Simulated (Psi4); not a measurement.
**UB3LYP/def2-SVP (density fitting, core potential, sweep point 5) run of C8H20O4W (SMILES CC[O][W]([O]CC)([O]CC)[O]CC)**

What is the vertical ionisation energy of C8H20O4W at UB3LYP/def2-SVP (density fitting, core potential, sweep point 5)? 

The results are computed with Psi4 1.11.

4 further runs of the same task are left out: 4 set aside as unsound or not needed.

**1. The molecule**

C8H20O4W: 33 atoms, total charge 0, spin state triplet. SMILES: `CC[O][W]([O]CC)([O]CC)[O]CC`. The shape comes from GFN2-xTB, which is rough for such elements, and wasn't checked as a minimum. This is one conformer, not always the lowest.

Some bond lengths: W1–O2 1.788 Å, O2–C3 1.384 Å, C3–C4 1.531 Å, W1–O10 2.042 Å, O10–C11 1.384 Å, C11–C12 1.542 Å, W1–O18 1.779 Å, O18–C19 1.380 Å, C19–C20 1.532 Å, W1–O26 2.000 Å, O26–C27 1.386 Å, C27–C28 1.533 Å, C3–H5 1.105 Å, C3–H6 1.104 Å, C4–H7 1.087 Å, C4–H8 1.094 Å. Some angles: W1–O2–C3 150.5°, O2–W1–O10 89.3°, O2–W1–O18 178.0°, O2–W1–O26 89.0°, O10–W1–O18 90.4°, O10–W1–O26 174.5°, O18–W1–O26 91.5°, O2–C3–C4 108.3°, W1–O10–C11 118.4°, O10–C11–C12 113.0°.

**2. A single-point energy at UB3LYP/def2-SVP (density fitting, core potential, sweep point 5)**

Contents of c8h20o4w.inp:

```
memory 3300 mb

molecule {
  0 3
  W     -0.009780    -0.118030    -0.143890
  O     -1.019440     1.357310    -0.119220
  C     -1.252740     2.650280     0.314930
  C     -0.683910     2.791800     1.729200
  H     -2.335940     2.867570     0.304440
  H     -0.748170     3.359100    -0.364600
  H     -0.756460     3.816530     2.085140
  H      0.364000     2.480540     1.698160
  H     -1.231090     2.132270     2.404560
  O      1.643530     1.037730     0.170060
  C      2.542840     1.197860    -0.870060
  C      1.920470     0.920820    -2.253920
  H      3.410750     0.523470    -0.729180
  H      2.927580     2.235180    -0.857940
  H      2.631970     1.146670    -3.048570
  H      1.034890     1.559200    -2.381630
  H      1.628360    -0.142240    -2.330240
  O      0.995210    -1.585760    -0.105940
  C      1.958930    -2.476330     0.321190
  C      2.355760    -2.098990     1.751660
  H      2.838260    -2.418540    -0.344390
  H      1.562340    -3.506570     0.286710
  H      3.159730    -2.730650     2.121020
  H      1.482680    -2.201720     2.399320
  H      2.673320    -1.053940     1.756430
  O     -1.633390    -1.180110    -0.630300
  C     -2.897340    -1.057420    -0.074090
  C     -3.933090    -1.876600    -0.853530
  H     -3.208020     0.008880    -0.075190
  H     -2.885980    -1.407900     0.978070
  H     -4.917920    -1.770110    -0.405310
  H     -3.647930    -2.925440    -0.848110
  H     -3.969440    -1.534850    -1.884780
  units angstrom
  symmetry c1
}

set basis def2-SVP
set reference uks
set puream true
set scf_type df
set dft_radial_points 75
set dft_spherical_points 302
set maxiter 100

energy('b3lyp')
print_variables()
```

Launch:

```console
$ psi4 c8h20o4w.inp c8h20o4w.out -n 1
```

c8h20o4w.out:

```text
[...]
    !!!  WARNING: ECP capability is in beta. Please check occupations closely.  !!!
[...]
  Running in c1 symmetry.
[...]
  Nuclear repulsion = 1015.143840471250542
[...]
  Multiplicity = 3
[...]
  Nalpha       = 58
  Nbeta        = 56
[...]
    Number of basis functions: 300
[...]
   @DF-UKS iter   1:  -682.93541853221598   -4.67182e-01   5.92520e-03 ADIIS/DIIS
[...]
   @DF-UKS iter  13:  -684.49961904112899   -2.79420e-07   5.25228e-07 DIIS
[...]
   @S^2 Observed:                2.006986772E+00
[...]
    Orbital Energies [Eh]
    ---------------------
    Alpha Occupied:
       1A    -19.156902     2A    -19.152577     3A    -19.089460
       4A    -19.086916     5A    -10.252483     6A    -10.247872
       7A    -10.219596     8A    -10.211108     9A    -10.186225
      10A    -10.182589    11A    -10.179506    12A    -10.157621
      13A     -3.025702    14A     -1.695944    15A     -1.672894
      16A     -1.665980    17A     -1.031274    18A     -0.999183
      19A     -0.953867    20A     -0.942143    21A     -0.753241
      22A     -0.736344    23A     -0.725524    24A     -0.709741
      25A     -0.645879    26A     -0.609736    27A     -0.591574
      28A     -0.575556    29A     -0.527694    30A     -0.498958
      31A     -0.487701    32A     -0.485764    33A     -0.463138
      34A     -0.457129    35A     -0.450944    36A     -0.446925
[...]
  @DF-UKS Final Energy:  -684.49961904112899
   => Energetics <=
    Nuclear Repulsion Energy =           1015.1438404712505417
    One-Electron Energy =               -2972.5026513215457271
    Two-Electron Energy =                1348.1441573954389241
    DFT Exchange-Correlation Energy =     -75.2849655862727758
    Empirical Dispersion Energy =           0.0000000000000000
    VV10 Nonlocal Energy =                  0.0000000000000000
    Total Energy =                       -684.4996190411289945
[...]
 Multipole Moments:
 ------------------------------------------------------------------------------------
     Multipole            Electronic (a.u.)      Nuclear  (a.u.)        Total (a.u.)
 ------------------------------------------------------------------------------------
 L = 1.  Multiply by 2.5417464519 to convert [e a0] to [Debye]
 Dipole X            :         -0.3453869            0.7890853            0.4436984
 Dipole Y            :         -8.1916382            8.4112757            0.2196375
 Dipole Z            :         -8.9596637            9.2447248            0.2850610
 Magnitude           :                                                    0.5712869
[...]
```

It took 1.8 min on 1 thread of Intel Xeon 6975P-C (Granite Rapids), shared host; peak memory 2.3 GiB.

**3. The doublet cation at the same level**

Contents of job.dat:

```
memory 3.3 GB

molecule {
  1 2
  W     -0.009780    -0.118030    -0.143890
  O     -1.019440     1.357310    -0.119220
  C     -1.252740     2.650280     0.314930
  C     -0.683910     2.791800     1.729200
  H     -2.335940     2.867570     0.304440
  H     -0.748170     3.359100    -0.364600
  H     -0.756460     3.816530     2.085140
  H      0.364000     2.480540     1.698160
  H     -1.231090     2.132270     2.404560
  O      1.643530     1.037730     0.170060
  C      2.542840     1.197860    -0.870060
  C      1.920470     0.920820    -2.253920
  H      3.410750     0.523470    -0.729180
  H      2.927580     2.235180    -0.857940
  H      2.631970     1.146670    -3.048570
  H      1.034890     1.559200    -2.381630
  H      1.628360    -0.142240    -2.330240
  O      0.995210    -1.585760    -0.105940
  C      1.958930    -2.476330     0.321190
  C      2.355760    -2.098990     1.751660
  H      2.838260    -2.418540    -0.344390
  H      1.562340    -3.506570     0.286710
  H      3.159730    -2.730650     2.121020
  H      1.482680    -2.201720     2.399320
  H      2.673320    -1.053940     1.756430
  O     -1.633390    -1.180110    -0.630300
  C     -2.897340    -1.057420    -0.074090
  C     -3.933090    -1.876600    -0.853530
  H     -3.208020     0.008880    -0.075190
  H     -2.885980    -1.407900     0.978070
  H     -4.917920    -1.770110    -0.405310
  H     -3.647930    -2.925440    -0.848110
  H     -3.969440    -1.534850    -1.884780
  symmetry c1
}

set reference uks
set puream true
set scf_type df
set dft_radial_points 75
set dft_spherical_points 302
set maxiter 100

energy("b3lyp/def2-SVP")
print_variables()
```

Launch:

```console
$ psi4 -n 1 job.dat job.out
```

job.out:

```text
[...]
    !!!  WARNING: ECP capability is in beta. Please check occupations closely.  !!!
[...]
  Running in c1 symmetry.
[...]
  Nuclear repulsion = 1015.143840471250542
[...]
  Multiplicity = 2
[...]
  Nalpha       = 57
  Nbeta        = 56
[...]
    Number of basis functions: 300
[...]
   @DF-UKS iter   1:  -682.49188748593951   -2.36513e-02   6.14227e-03 ADIIS/DIIS
[...]
   @DF-UKS iter  15:  -684.25570387081143   -2.06153e-07   5.27422e-07 DIIS
[...]
   @S^2 Observed:                7.685941467E-01
[...]
    Orbital Energies [Eh]
    ---------------------
    Alpha Occupied:
       1A    -19.347306     2A    -19.343753     3A    -19.309336
       4A    -19.287057     5A    -10.395127     6A    -10.392659
       7A    -10.374560     8A    -10.373535     9A    -10.329096
      10A    -10.317739    11A    -10.314133    12A    -10.288350
      13A     -3.258919    14A     -1.916390    15A     -1.902162
      16A     -1.894685    17A     -1.211297    18A     -1.176362
      19A     -1.149028    20A     -1.132367    21A     -0.902731
      22A     -0.878583    23A     -0.877178    24A     -0.857413
      25A     -0.800288    26A     -0.756692    27A     -0.750591
      28A     -0.731460    29A     -0.681275    30A     -0.662693
      31A     -0.653151    32A     -0.645443    33A     -0.637124
      34A     -0.610894    35A     -0.610558    36A     -0.605691
[...]
  @DF-UKS Final Energy:  -684.25570387081143
   => Energetics <=
    Nuclear Repulsion Energy =           1015.1438404712505417
    One-Electron Energy =               -2953.5611237446682935
    Two-Electron Energy =                1329.1191554140264088
    DFT Exchange-Correlation Energy =     -74.9575760114202438
    Empirical Dispersion Energy =           0.0000000000000000
    VV10 Nonlocal Energy =                  0.0000000000000000
    Total Energy =                       -684.2557038708115442
[...]
 Multipole Moments:
 ------------------------------------------------------------------------------------
     Multipole            Electronic (a.u.)      Nuclear  (a.u.)        Total (a.u.)
 ------------------------------------------------------------------------------------
 L = 1.  Multiply by 2.5417464519 to convert [e a0] to [Debye]
 Dipole X            :         -0.5356978            0.7890853            0.2533875
 Dipole Y            :         -8.2127778            8.4112757            0.1984979
 Dipole Z            :         -8.9978903            9.2447248            0.2468344
 Magnitude           :                                                    0.4056278
[...]
```

Run time: 2 min. Hardware: 1 thread of Intel Xeon 6975P-C (Granite Rapids), shared host; peak memory 2.3 GiB.

**4. Results**

Level: UB3LYP/def2-SVP (density fitting, core potential, sweep point 5).

```
                                            quantity          value
                      triplet C8H20O4W: total energy  -684.49962 Eh
                     triplet C8H20O4W: dipole moment         1.45 D
triplet C8H20O4W: HOMO energy (highest over α and β)       -4.79 eV
 triplet C8H20O4W: LUMO energy (lowest over α and β)       -2.51 eV
                              triplet C8H20O4W: ⟨S²⟩          2.007
                        doublet cation: total energy  -684.25570 Eh
  doublet cation: HOMO energy (highest over α and β)      -11.33 eV
   doublet cation: LUMO energy (lowest over α and β)       -8.43 eV
                                doublet cation: ⟨S²⟩          0.769
  vertical ionisation energy (to the doublet cation)       6.637 eV
```

The vertical ionisation energy comes to 6.64 eV (640 kJ/mol).
